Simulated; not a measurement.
# V: a trial structure relaxed, part 2 of 2

Aim: relax a trial structure of V and see where it ends.

DFT PBE, scalar-relativistic, plane waves, PAW.

### 4 Relaxation on the finer mesh

The end of the coarse run is the new start.

File input.yaml:

```yaml
crystal:
  lattice:
    - [2.2977181592, 0.0, 0.0]
    - [0.0, 2.2977181592, 0.0]
    - [0.0, 0.0, 23.8]
  atoms:
    - { symbol: V, position: [0.0, 0.0, 0.2941176471], spin: 0.23 }
  periodic: [true, true, false]
basis:
  ecutwfc: 420
kpoints:
  mp_grid: { grid: [24, 24, 1] }
hamiltonian:
  xc: pbe
scf:
  occupations: { method: gaussian, width: 0.1 }
output:
  forces: true
  stress: true
  eigenvalues: true
  populations: true
magnetization:
  spin_polarized: true
relax:
  adjacent_minimum: "off"
  f_tol: 0.01
  max_steps: 80
  cell: { stress_2d_tol: 0.02 }
```

Launch:

```
> dft run input.yaml --threads 1 --pin off --max-ram 2048MiB --backend cpu --events-out ev --progress --plain --runs-dir out
```

Standard output (excerpt; [...] marks lines left out):

```text
Warning: RAYON_NUM_THREADS=1 ignored (pool sized by the plan → 1); use --threads N
[...]
Pseudopotentials: kind: paw
Pseudopotential: V, paw, valence charge 13, recommended cutoff 420 eV (normal), V.paw
Functional definition: PBE
[...]
Crystal: 1 atoms, lattice volume = 125.652 Å³
Basis set: ecut = 420 eV, 2451 PW (Γ), exchange–correlation on 32×32×320 points (8 copies of the dense FFT grid, shifted against one another)
Bands: 11, of which v1, the nominal top of the filled ones, is band 7 counted from 1 (6 counted from 0)
Symmetry: 16 space group operations
Space group: P4/mmm (ITA 123), of the structure as read, at distance tolerance 5.0e-5 Å
Magnetic group: BNS 123.339 (UNI 999), of the structure as read, at distance tolerance 5.0e-5 Å
k-points: 91 of 576
[...]
Starting moments: Σ|m| = 0.23 μB on 1 of 1 site
[...]
SCF iter   1: F=—  HF=-2909.635130 eV  |F-HF|=—  |Δ(HF+E_count)|=         —  Δρ=1.31e-2 (↑1.31e-2 ↓1.20e-2)  dr2=1.37e0  dr2_m=2.44e-3  M=0.200 μB ∫|m|=0.200 μB  β_m=0.30  ethr=3.10e-3  ⟨swp⟩=11.3  Hψ=19932  notcnv=0
[...]
WARN: the starting moments were not kept: the SCF closed with an absolute magnetisation of 2.8e-6 μB, where they sum to 0.23 μB in size (1 site). That is at most 0.1 of that sum. Measured as dr2_m measures the in/out step, that magnetisation stands 1.4e-12 eV from none, at or under the [...]
Free energy (F): -2910.237085 eV
[...]
E sigma→0 (E₀):  -2910.232498 eV
Entropy (-TS):   -0.009176 eV (-9.176 meV/atom)
Fermi energy:    -5.016631 eV
[...]
--- Forces (eV/Å), atoms counted from 1 ---
  atom   1  V     -0.00000000     0.00000000     0.00000000
[...]
--- 2D stress c σ (N/m, compression-positive) ---
        0.000192       0.000000       0.000000
        0.000000       0.000192       0.000000
        0.000000       0.000000       0.000000
  P = ½ c Tr σ = 0.0002 N/m
--- Band table (eV; the first three rows and the last of 182) ---
  k-point 0 ↑: bands = ["-68.9679", "-42.7853", "-41.8178", "-41.8178", "-9.4073", "-7.4141", "-6.0180", "-4.7352", "-2.0572", "-2.0572", "-0.6863"]
[...]
--- Relaxed structure (3 steps of the walk, 3 accepted, 1 SCFs on fresh bases) ---
  F+E_penalty+E_count = -2910.23708548 eV   max|allowed force component| = 0.000e0 eV/Å   (the final SCF, on the basis selected at the relaxed cell)
  cell:  # Å, volume = 125.4127 Å³
    - [2.2955263916819586, 0.0, 0.0]
    - [0.0, 2.2955263916819586, 0.0]
    - [0.0, 0.0, 23.8]
  atoms:
    - { symbol: V, position: [0.0, 0.0, 0.2941176471] }
--- Löwdin populations: 1 site ---
  site symbol       q [e]    m [muB]
     0      V     12.8601     0.0000
  spilling = 0.010760 (of n_electrons = 13.000000)
```

Wall time 51 s (1 thread of AMD EPYC 7B13 (Zen 3), shared host); peak memory 0.61 GiB.

Relaxation path:

```
step  energy from step 1 (eV/cell)  largest force component (eV/Å)  area (Å²)
   1                        0.0000                          0.0000      5.280
   2                        0.0000                          0.0000      5.275
   3                        0.0000                          0.0000      5.269
   4                        0.0000                          0.0000      5.269
```

Step 1 is the start. The plane-wave basis is chosen anew at step 4, where the geometry repeats and the energy can jump.

```
                                                 before            after
                                 a (Å)            2.298            2.296
                                 b (Å)            2.298            2.296
                                 γ (°)             90.0             90.0
                        area (Å²/atom)             5.28             5.27
thickness between outermost nuclei (Å)             0.00             0.00
                 shortest distance (Å)            2.298            2.296
                           layer group  p4/mmm (No. 61)  p4/mmm (No. 61)
```

Site by site:

```
atom  Löwdin electrons
  V1             12.86
```

### 5 Changed: mp_grid.grid [16, 16, 1]

File input.yaml:

```yaml
crystal:
  lattice:
    - [2.2955263917, 0.0, 0.0]
    - [0.0, 2.2955263917, 0.0]
    - [0.0, 0.0, 23.8]
  atoms:
    - { symbol: V, position: [0.0, 0.0, 0.2941176471], spin: 0.23 }
  periodic: [true, true, false]
basis:
  ecutwfc: 420
kpoints:
  mp_grid: { grid: [16, 16, 1] }
hamiltonian:
  xc: pbe
scf:
  occupations: { method: gaussian, width: 0.1 }
output:
  forces: true
  eigenvalues: true
  stress: true
magnetization:
  spin_polarized: true
```

Launch:

```
> dft run input.yaml --threads 1 --pin off --max-ram 2048MiB --backend cpu --events-out ev --progress --plain --runs-dir out
```

Standard output (excerpt; [...] marks lines left out):

```text
Warning: RAYON_NUM_THREADS=1 ignored (pool sized by the plan → 1); use --threads N
[...]
Pseudopotentials: kind: paw
Pseudopotential: V, paw, valence charge 13, recommended cutoff 420 eV (normal), V.paw
Functional definition: PBE
[...]
Crystal: 1 atoms, lattice volume = 125.413 Å³
Basis set: ecut = 420 eV, 2451 PW (Γ), exchange–correlation on 32×32×320 points (8 copies of the dense FFT grid, shifted against one another)
Bands: 11, of which v1, the nominal top of the filled ones, is band 7 counted from 1 (6 counted from 0)
Symmetry: 16 space group operations
Space group: P4/mmm (ITA 123), of the structure as read, at distance tolerance 5.0e-5 Å
Magnetic group: BNS 123.339 (UNI 999), of the structure as read, at distance tolerance 5.0e-5 Å
k-points: 45 of 256
[...]
Starting moments: Σ|m| = 0.23 μB on 1 of 1 site
[...]
SCF iter   1: F=—  HF=-2909.631349 eV  |F-HF|=—  |Δ(HF+E_count)|=         —  Δρ=1.38e-2 (↑1.38e-2 ↓1.23e-2)  dr2=1.37e0  dr2_m=1.73e-2  M=0.084 μB ∫|m|=0.084 μB  β_m=0.30  ethr=3.10e-3  ⟨swp⟩=11.0  Hψ=9715  notcnv=0
[...]
WARN: the starting moments were not kept: the SCF closed with an absolute magnetisation of 1.4e-5 μB, where they sum to 0.23 μB in size (1 site). That is at most 0.1 of that sum. Measured as dr2_m measures the in/out step, that magnetisation stands 4.6e-11 eV from none, at or under the [...]
SCF converged after 14 iterations
Magnetization: -0.0000 μB (6.5000 up, 6.5000 down)
Absolute magnetization: 0.0000 μB (∫|ρ↑−ρ↓|, with the PAW one-centre terms)
Spin contamination: 0.0000 ħ² per cell (⟨S²⟩ above its minimum at these occupations)
Per-site moments (μB) at R_I (Å): [(-6.3911191661951835e-6, 0.9469046365762501)]
Free energy (F): -2910.231739 eV
[...]
E sigma→0 (E₀):  -2910.225173 eV
Entropy (-TS):   -0.013131 eV (-13.131 meV/atom)
Fermi energy:    -5.014575 eV
[...]
--- Forces (eV/Å), atoms counted from 1 ---
  atom   1  V     -0.00000000    -0.00000000     0.00000000
[...]
--- 2D stress c σ (N/m, compression-positive) ---
       -0.058052       0.000000       0.000000
        0.000000      -0.058052       0.000000
        0.000000       0.000000       0.000000
  P = ½ c Tr σ = -0.0581 N/m
--- Band table (eV; the first three rows and the last of 90) ---
  k-point 0 ↑: bands = ["-68.9925", "-42.8087", "-41.8428", "-41.8428", "-9.4284", "-7.4393", "-6.0349", "-4.7438", "-2.0805", "-2.0805", "-0.7113"]
[...]
```

Run time: 8.3 s. Hardware: 1 thread of AMD EPYC 7B13 (Zen 3), shared host; peak memory 0.49 GiB.

```
    run     ending  energy change  gap (eV)  force (eV/Å)  cycles   time
 step 4  converged              0      0.00          0.00       -   51 s
variant  converged  +5.3 meV/atom      0.00          0.00      14  8.3 s
```

Changing the k-point mesh moves the energy by +5.3 meV/atom. The energy is not variational in the mesh, so the sign tells nothing. The variant is not converged in its settings.

### 6 What came out

What follows sums up all 2 parts. Changes of volume or cell count from the first structure of part 1.

```
                              quantity                                value
symmetry at the end (tolerance 0.05 Å)          layer group p4/mmm (No. 61)
                          relaxed cell  a = 2.296 Å, b = 2.296 Å, γ = 90.0°
                                  area                         5.27 Å²/atom
    thickness between outermost nuclei                               0.00 Å
        energy over the standard state                        +2.18 eV/atom
                       gap on the mesh                         none (metal)
```

The layer group p4/mmm (No. 61) is kept, and the area per atom shrinks by 49.5 % from the first guess. It lies above the element's standard state, so it is metastable at best. No finished test with a distortion of lower symmetry is shown, so the end may be a saddle point. Other magnetic orders were not searched.
